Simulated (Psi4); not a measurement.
**A workflow on SnNH4Cl (SMILES [NH2][SnH2][Cl])**

Aim: a structure relaxation (singlet SnNH4Cl, MP2/def2-SVPD), then a single-point energy (doublet SnNH4Cl+, UMP2/def2-SVPD), then a structure relaxation (doublet SnNH4Cl+, UMP2/def2-SVPD), then the energy (doublet SnNH4Cl−, UMP2/def2-SVPD), then a geometry optimisation (doublet SnNH4Cl−, UMP2/def2-SVPD) of ClH4NSn. 

Program for the calculation: Psi4 1.11.

## (1) The molecule

SnNH4Cl has 7 atoms, charge 0, and is taken as a singlet. SMILES: `[NH2][SnH2][Cl]`. The coordinates come from a PBE0-D4/def2-TZVP relaxation. This is one conformer, not always the lowest. The run starts from this shape.

Bond lengths: N1–Sn2 2.002 Å, Sn2–Cl3 2.335 Å, N1–H4 1.009 Å, N1–H5 1.009 Å, Sn2–H6 1.700 Å, Sn2–H7 1.700 Å. Angles: N1–Sn2–Cl3 106.6°, N1–Sn2–H6 110.9°, N1–Sn2–H7 110.9°, Cl3–Sn2–H6 105.3°, Cl3–Sn2–H7 105.3°, Sn2–N1–H4 116.4°, Sn2–N1–H5 116.4°, H6–Sn2–H7 117.0°, H4–N1–H5 109.9°.

## (2) A geometry optimisation at MP2/def2-SVPD (density fitting, core potential, density fitting for correlation) (run 1)

calc.dat

```
memory 1.6 GB

molecule molecule1 {
  0 1
  N     -0.972800    -0.020100    -0.835200
  Sn     0.562300     0.041400     0.449100
  Cl     0.846400    -2.133500     1.251000
  H     -1.803500     0.485500    -0.566500
  H     -0.756400     0.165200    -1.803000
  H      0.172800     0.976800     1.814600
  H      2.012400     0.416800    -0.355700
  symmetry c1
}

set basis def2-SVPD
set num_frozen_docc 10

optimize("mp2")
```

Run with:

```
psi4 calc.dat calc.out -n 1
```

calc.out:

```text
[...]
    !!!  WARNING: ECP capability is in beta. Please check occupations closely.  !!!
[...]
  Running in c1 symmetry.
[...]
  Nuclear repulsion =  186.923705781262044
[...]
  Multiplicity = 1
[...]
  Nalpha       = 25
  Nbeta        = 25
[...]
    Number of basis functions: 111
[...]
   @DF-RHF iter   1:  -729.34160922721026   -1.53997e+00   4.86321e-03 ADIIS/DIIS
[...]
    !!!  WARNING: ECP capability is in beta. Please check occupations closely.  !!!
[...]
   @DF-RHF iter  11:  -729.48493871328560    0.00000e+00   3.47516e-11 DIIS
[...]
    Orbital Energies [Eh]
    ---------------------
    Doubly Occupied:
       1A   -104.775342     2A    -15.563743     3A    -10.535148
       4A     -8.009568     5A     -8.007469     6A     -8.007446
       7A     -5.907986     8A     -4.099949     9A     -4.096687
      10A     -4.096031    11A     -1.371986    12A     -1.369717
      13A     -1.365377    14A     -1.360586    15A     -1.359613
      16A     -1.105792    17A     -1.048718    18A     -0.684527
      19A     -0.652018    20A     -0.524637    21A     -0.492884
      22A     -0.484010    23A     -0.444337    24A     -0.434001
      25A     -0.412536
[...]
  @DF-RHF Final Energy:  -729.48493871328560
   => Energetics <=
    Nuclear Repulsion Energy =            183.4694865143134734
    One-Electron Energy =               -1453.4886326503383316
    Two-Electron Energy =                 540.5342074227392004
    Total Energy =                       -729.4849387132856009
[...]
 Multipole Moments:
 ------------------------------------------------------------------------------------
     Multipole            Electronic (a.u.)      Nuclear  (a.u.)        Total (a.u.)
 ------------------------------------------------------------------------------------
 L = 1.  Multiply by 2.5417464519 to convert [e a0] to [Debye]
 Dipole X            :         10.0321429          -10.1954883           -0.1633453
 Dipole Y            :         27.4419773          -26.6386112            0.8033661
 Dipole Z            :          1.4212340           -1.7663316           -0.3450975
 Magnitude           :                                                    0.8894780
[...]
  -Total Gradient:
     Atom            X                  Y                   Z
    ------   -----------------  -----------------  -----------------
       1       -0.000032830892     0.000016314293    -0.000037719502
       2        0.000018886431    -0.000009862893    -0.000008681734
       3        0.000012114622     0.000006372863     0.000006662890
       4        0.000025856819     0.000000641870    -0.000003214969
       5       -0.000001992635     0.000002922112     0.000026929971
       6       -0.000018084501    -0.000009046756     0.000010926885
       7       -0.000003949842    -0.000007341486     0.000005096466
[...]
    Final optimized geometry and variables:
    Molecular point group: c1
    Full point group: C1
    Geometry (in Angstrom), charge = 0, multiplicity = 1:
    N           -1.390263633776     0.711658338254    -1.361796707409
    SN           0.108966850317     0.432222553077    -0.019168555393
    CL           0.249389560323    -1.849036477854     0.688363410380
    H           -2.336299700202     0.557985939580    -1.018386969739
    H           -1.287528161418     0.236838764368    -2.256514260734
    H           -0.258909959402     1.306236713453     1.382450443926
    H            1.582469987383     0.745508196866    -0.790144442136
    Psi4 run time: 0:01:57.00
[...]
```

The script printed:

```text
Optimizer: Optimization complete!
```

It took 2 min on 1 thread of Intel Xeon Platinum 8488C (Sapphire Rapids), shared host; peak memory 0.36 GiB.

The path in brief:

```csv
step,energy from the first frame kept (eV),largest force (eV/Å)
0,0.0000,0.8073
1,-0.0281,0.3638
2,-0.0334,0.1261
3,-0.0354,0.1227
4,-0.0417,0.1386
5,-0.0509,0.2132
6,1.3296,4.4370
7,0.5909,2.9330
8,-0.0057,0.7197
9,-0.0656,0.3028
10,-0.1067,0.3472
11,-0.0639,0.7163
12,-0.1055,0.2813
13,-0.1093,0.2411
14,-0.1172,0.1049
15,-0.0892,0.5585
16,-0.1061,0.4204
17,-0.1181,0.0489
18,-0.1185,0.0318
19,-0.1188,0.0047
20,-0.1189,0.0027
```

After the run. Bond lengths: N1–Sn2 2.032 Å, Sn2–Cl3 2.393 Å, N1–H4 1.018 Å, N1–H5 1.018 Å, Sn2–H6 1.692 Å, Sn2–H7 1.692 Å. Angles: N1–Sn2–Cl3 111.7°, N1–Sn2–H6 108.4°, N1–Sn2–H7 108.4°, Cl3–Sn2–H6 105.1°, Cl3–Sn2–H7 105.1°, Sn2–N1–H4 116.2°, Sn2–N1–H5 116.2°, H6–Sn2–H7 118.1°, H4–N1–H5 108.7°.

## (3) The doublet cation: the energy at UMP2/def2-SVPD (density fitting, core potential, density fitting for correlation) (run 2)

clh4nsn.py

```python
import psi4

psi4.set_memory('1600 MB')
psi4.set_num_threads(1)
psi4.set_output_file('output.dat', False)

m = psi4.geometry("""
1 2
N     -0.910124     0.319171    -0.870308
Sn     0.589107     0.039735     0.472320
Cl     0.729530    -2.241524     1.179852
H     -1.856160     0.165498    -0.526899
H     -0.807388    -0.155649    -1.765026
H      0.221230     0.913749     1.873939
H      2.062610     0.353020    -0.298656
units angstrom
symmetry c1
""")

psi4.set_options({
    'reference': 'uhf',
    'num_frozen_docc': 10,
})

E = psi4.energy("mp2/def2-SVPD", molecule=m)
print(f'mp2/def2-SVPD energy: {E:.10f} Eh')
```

Run with:

```
python clh4nsn.py
```

output.dat:

```text
[...]
    !!!  WARNING: ECP capability is in beta. Please check occupations closely.  !!!
[...]
  Running in c1 symmetry.
[...]
  Nuclear repulsion =  183.469476505467554
[...]
  Multiplicity = 2
[...]
  Nalpha       = 25
  Nbeta        = 24
[...]
    Number of basis functions: 111
[...]
   @DF-UHF iter   1:  -728.94591245666049   -1.19977e+00   4.51994e-03 DIIS/ADIIS
[...]
   @DF-UHF iter  37:  -729.11248170760587   -1.13687e-12   3.18716e-09 DIIS
[...]
   @S^2 Observed:                7.588872038E-01
[...]
    Orbital Energies [Eh]
    ---------------------
    Alpha Occupied:
       1A   -105.148640     2A    -15.735372     3A    -10.907459
       4A     -8.399602     5A     -8.376064     6A     -8.374082
       7A     -6.105949     8A     -4.300835     9A     -4.292166
      10A     -4.292095    11A     -1.575800    12A     -1.566741
      13A     -1.563477    14A     -1.556279    15A     -1.554841
      16A     -1.428650    17A     -1.269385    18A     -0.902980
      19A     -0.859952    20A     -0.814419    21A     -0.786117
      22A     -0.780581    23A     -0.677475    24A     -0.662434
      25A     -0.583229
    Alpha Virtual:
[...]
  @DF-UHF Final Energy:  -729.11248170760587
   => Energetics <=
    Nuclear Repulsion Energy =            183.4694765054675543
    One-Electron Energy =               -1441.2503077259136717
    Two-Electron Energy =                 528.6683495128402228
    Total Energy =                       -729.1124817076058662
  UHF NO Occupations:
  HONO-2 :   23  A 1.9995014
  HONO-1 :   24  A 1.9965789
[...]
 Multipole Moments:
 ------------------------------------------------------------------------------------
     Multipole            Electronic (a.u.)      Nuclear  (a.u.)        Total (a.u.)
 ------------------------------------------------------------------------------------
 L = 1.  Multiply by 2.5417464519 to convert [e a0] to [Debye]
 Dipole X            :         10.2793346          -10.1954884            0.0838463
 Dipole Y            :         25.3989088          -26.6386115           -1.2397027
 Dipole Z            :          2.1576763           -1.7663316            0.3913447
 Magnitude           :                                                    1.3027062
[...]
```

Standard output:

```text
mp2/def2-SVPD energy: -729.5367640329 Eh
```

Run time: 6.6 s. Hardware: 1 thread of Intel Xeon Platinum 8488C (Sapphire Rapids), shared host; peak memory 0.24 GiB.

## (4) The doublet cation: a geometry optimisation at UMP2/def2-SVPD (density fitting, core potential, density fitting for correlation) (run 3)

clh4nsn.py

```python
import psi4

psi4.set_memory('1600 MB')
psi4.set_num_threads(1)
psi4.core.set_output_file('clh4nsn.out', False)

geom = psi4.geometry("""
1 2
N     -1.71988510     0.60314578    -1.64464376
Sn     1.11325089     0.07508827     0.89255544
Cl     1.37861190    -4.23586646     2.22959715
H     -3.50763404     0.31274589    -0.99569481
H     -1.52574220    -0.29413398    -3.33541574
H      0.41806411     1.72673536     3.54123148
H      3.89776800     0.66711112    -0.56437805
units bohr
symmetry c1
""")

psi4.set_options({
    'basis': 'def2-SVPD',
    'reference': 'uhf',
    'geom_maxiter': 50,
    'num_frozen_docc': 10,
})

e_tot = psi4.optimize("mp2", molecule=geom)
print(f'total energy {e_tot:.8f} hartree = {e_tot * 27.211386:.5f} eV')
geom.save_xyz_file('final.xyz', False)
```

Run with:

```
python clh4nsn.py
```

clh4nsn.out:

```text
[...]
    !!!  WARNING: ECP capability is in beta. Please check occupations closely.  !!!
[...]
  Running in c1 symmetry.
[...]
  Nuclear repulsion =  183.469476593858388
[...]
  Multiplicity = 2
[...]
  Nalpha       = 25
  Nbeta        = 24
[...]
    Number of basis functions: 111
[...]
   @DF-UHF iter   1:  -728.94269910418814   -1.31546e+00   4.52827e-03 ADIIS/DIIS
[...]
	Warning: cc_lambda option is changed to TRUE
	For this residual convergence, default PCG convergence is:     1.00e-07
[...]
	DF-SCS-MP2 Total Energy (a.u.)     :  -729.53180934768750
	DF-SOS-MP2 Total Energy (a.u.)     :  -729.52933200536233
[...]
	Warning: cc_lambda option is changed to TRUE
	For this residual convergence, default PCG convergence is:     1.00e-07
[...]
	Warning: cc_lambda option is changed to TRUE
	For this residual convergence, default PCG convergence is:     1.00e-07
[...]
   @DF-UHF iter  26:  -729.14473842035295   -1.81899e-12   9.26453e-11 DIIS
[...]
   @S^2 Observed:                7.575353325E-01
[...]
    Orbital Energies [Eh]
    ---------------------
    Alpha Occupied:
       1A   -105.069803     2A    -15.749716     3A    -10.827449
       4A     -8.320163     5A     -8.295624     6A     -8.294688
       7A     -6.115009     8A     -4.309864     9A     -4.301193
      10A     -4.300632    11A     -1.579704    12A     -1.572487
      13A     -1.569612    14A     -1.569198    15A     -1.564586
      16A     -1.344512    17A     -1.284556    18A     -0.883138
      19A     -0.842174    20A     -0.782715    21A     -0.731989
      22A     -0.710448    23A     -0.694899    24A     -0.680184
      25A     -0.597296
    Alpha Virtual:
[...]
  @DF-UHF Final Energy:  -729.14473842035295
   => Energetics <=
    Nuclear Repulsion Energy =            168.6029352609351974
    One-Electron Energy =               -1412.5469776860418278
    Two-Electron Energy =                 514.7993040047535942
    Total Energy =                       -729.1447384203529509
  UHF NO Occupations:
  HONO-2 :   23  A 1.9997308
  HONO-1 :   24  A 1.9965949
[...]
 Multipole Moments:
 ------------------------------------------------------------------------------------
     Multipole            Electronic (a.u.)      Nuclear  (a.u.)        Total (a.u.)
 ------------------------------------------------------------------------------------
 L = 1.  Multiply by 2.5417464519 to convert [e a0] to [Debye]
 Dipole X            :          7.3594057           -7.4289885           -0.0695828
 Dipole Y            :         36.0144200          -35.9109723            0.1034477
 Dipole Z            :         -3.0610565            2.9754662           -0.0855903
 Magnitude           :                                                    0.1512246
[...]
	DF-SCS-MP2 Total Energy (a.u.)     :  -729.55953880563004
	DF-SOS-MP2 Total Energy (a.u.)     :  -729.55756095768118
	DF-SCS(N)-MP2 Total Energy (a.u.)  :  -729.32285091883784
[...]
	DF-MP2 Total Energy (a.u.)         :  -729.56349450152777
[...]
    Final optimized geometry and variables:
    Molecular point group: c1
    Full point group: C1
    Geometry (in Bohr), charge = 1, multiplicity = 2:
    N           -2.723695065635     0.828879761812    -2.521744815592
    SN           0.124211520927     1.054077948708    -0.166859009952
    CL           0.800241518672    -4.069473114996     1.728556035139
    H           -4.556227328330     1.015553507426    -1.977574392083
    H           -2.519282988589     0.394856733185    -4.381581277258
    H           -0.618091585628     1.984193840352     2.767728838131
    H            2.993719599229     0.883593352790    -1.495447629528
[...]
```

Standard output:

```text
Some dependencies such as QCElemental have not yet finished migration to pydantic v2. If issues are encountered please downgrade pydantic or upgrade QCElemental as appropriate
	Change in internal coordinate of 5.81e-01 exceeds limit of 5.00e-01.
	Skipping Hessian update for step 1.
	Change in internal coordinate of 7.71e-01 exceeds limit of 5.00e-01.
	Skipping Hessian update for step 1.
	Change in internal coordinate of 5.40e-01 exceeds limit of 5.00e-01.
	Skipping Hessian update for step 2.
	Change in internal coordinate of 8.70e-01 exceeds limit of 5.00e-01.
	Skipping Hessian update for step 1.
	Change in internal coordinate of 6.28e-01 exceeds limit of 5.00e-01.
	Skipping Hessian update for step 2.
	Change in internal coordinate of 9.58e-01 exceeds limit of 5.00e-01.
	Skipping Hessian update for step 1.
	Previous geometry is closer to target in internal coordinates, so using that one.

	Best geometry has RMS(Delta(q)) = 1.67e-06

	Energy has increased in a minimization.
	Energy ratio indicates iffy step.
	Intrafrag trust radius decreased to   0.25.
Optimizer: Optimization complete!
total energy -729.56349450 hartree = -19852.43386 eV
```

Wall time 2.4 min (1 thread of Intel Xeon Platinum 8488C (Sapphire Rapids), shared host); peak memory 0.74 GiB.

Steps, from the record of the run:

```csv
step,energy from the first frame kept (eV),largest force (eV/Å)
0,0.0000,3.8692
1,-0.4257,1.9411
2,-0.6255,0.9011
3,-0.6905,0.4637
4,-0.7113,0.2728
5,-0.7224,0.1318
6,-0.7257,0.0710
7,-0.7265,0.0436
8,-0.7269,0.0280
9,-0.7274,0.0085
10,-0.7274,0.0026
```

After the run. Bond lengths: N1–Sn2 1.959 Å, N1–H4 1.016 Å, N1–H5 1.016 Å, Sn2–H6 1.676 Å, Sn2–H7 1.676 Å. Angles: N1–Sn2–H6 115.3°, N1–Sn2–H7 115.3°, Sn2–N1–H4 123.2°, Sn2–N1–H5 123.2°, H6–Sn2–H7 128.1°, H4–N1–H5 113.4°.

## (5) The doublet anion: a single-point energy at UMP2/def2-SVPD (density fitting, core potential, density fitting for correlation) (run 4)

job.py

```python
import psi4

psi4.set_memory('1600 MB')
psi4.set_num_threads(1)
psi4.set_output_file('psi4.out', False)

m = psi4.geometry("""
-1 2
N     -1.71988510     0.60314578    -1.64464376
Sn     1.11325089     0.07508827     0.89255544
Cl     1.37861190    -4.23586646     2.22959715
H     -3.50763404     0.31274589    -0.99569481
H     -1.52574220    -0.29413398    -3.33541574
H      0.41806411     1.72673536     3.54123148
H      3.89776800     0.66711112    -0.56437805
units au
symmetry c1
""")

psi4.set_options({
    'basis': 'def2-SVPD',
    'reference': 'uhf',
    'num_frozen_docc': 10,
})

e_tot = psi4.energy("mp2", molecule=m)
print('E =', round(e_tot, 9))
```

Run with:

```
python job.py
```

psi4.out:

```text
[...]
    !!!  WARNING: ECP capability is in beta. Please check occupations closely.  !!!
[...]
  Running in c1 symmetry.
[...]
  Nuclear repulsion =  183.469476593858388
[...]
  Multiplicity = 2
[...]
  Nalpha       = 26
  Nbeta        = 25
[...]
    Number of basis functions: 111
[...]
   @DF-UHF iter   1:  -729.15805463940524   -1.53082e+00   6.03832e-03 DIIS/ADIIS
[...]
   @DF-UHF iter  34:  -729.42442002461974   -4.36557e-11   4.60284e-09 DIIS
[...]
   @S^2 Observed:                7.525709883E-01
[...]
    Orbital Energies [Eh]
    ---------------------
    Alpha Occupied:
       1A   -104.634629     2A    -15.412988     3A    -10.395073
       4A     -7.869935     5A     -7.867567     6A     -7.867474
       7A     -5.745669     8A     -3.937454     9A     -3.933390
      10A     -3.932802    11A     -1.210219    12A     -1.206816
      13A     -1.202941    14A     -1.198069    15A     -1.196551
      16A     -0.957054    17A     -0.912088    18A     -0.533260
      19A     -0.501703    20A     -0.379078    21A     -0.340064
      22A     -0.339711    23A     -0.306552    24A     -0.289525
      25A     -0.264718    26A      0.056680
    Alpha Virtual:
[...]
  @DF-UHF Final Energy:  -729.42442002461974
   => Energetics <=
    Nuclear Repulsion Energy =            183.4694765938583885
    One-Electron Energy =               -1461.0090552036156168
    Two-Electron Energy =                 548.1151585851374648
    Total Energy =                       -729.4244200246197352
  UHF NO Occupations:
  HONO-2 :   24  A 1.9996665
  HONO-1 :   25  A 1.9993203
[...]
 Multipole Moments:
 ------------------------------------------------------------------------------------
     Multipole            Electronic (a.u.)      Nuclear  (a.u.)        Total (a.u.)
 ------------------------------------------------------------------------------------
 L = 1.  Multiply by 2.5417464519 to convert [e a0] to [Debye]
 Dipole X            :         10.0000030          -10.1954884           -0.1954854
 Dipole Y            :         25.1350120          -26.6386115           -1.5035995
 Dipole Z            :          1.9880915           -1.7663316            0.2217600
 Magnitude           :                                                    1.5323849
[...]
```

Standard output:

```text
E = -729.896918598
```

Wall time 5.7 s (1 thread of Intel Xeon Platinum 8488C (Sapphire Rapids), shared host); peak memory 0.24 GiB.

(Continued in part 2 of 2.)
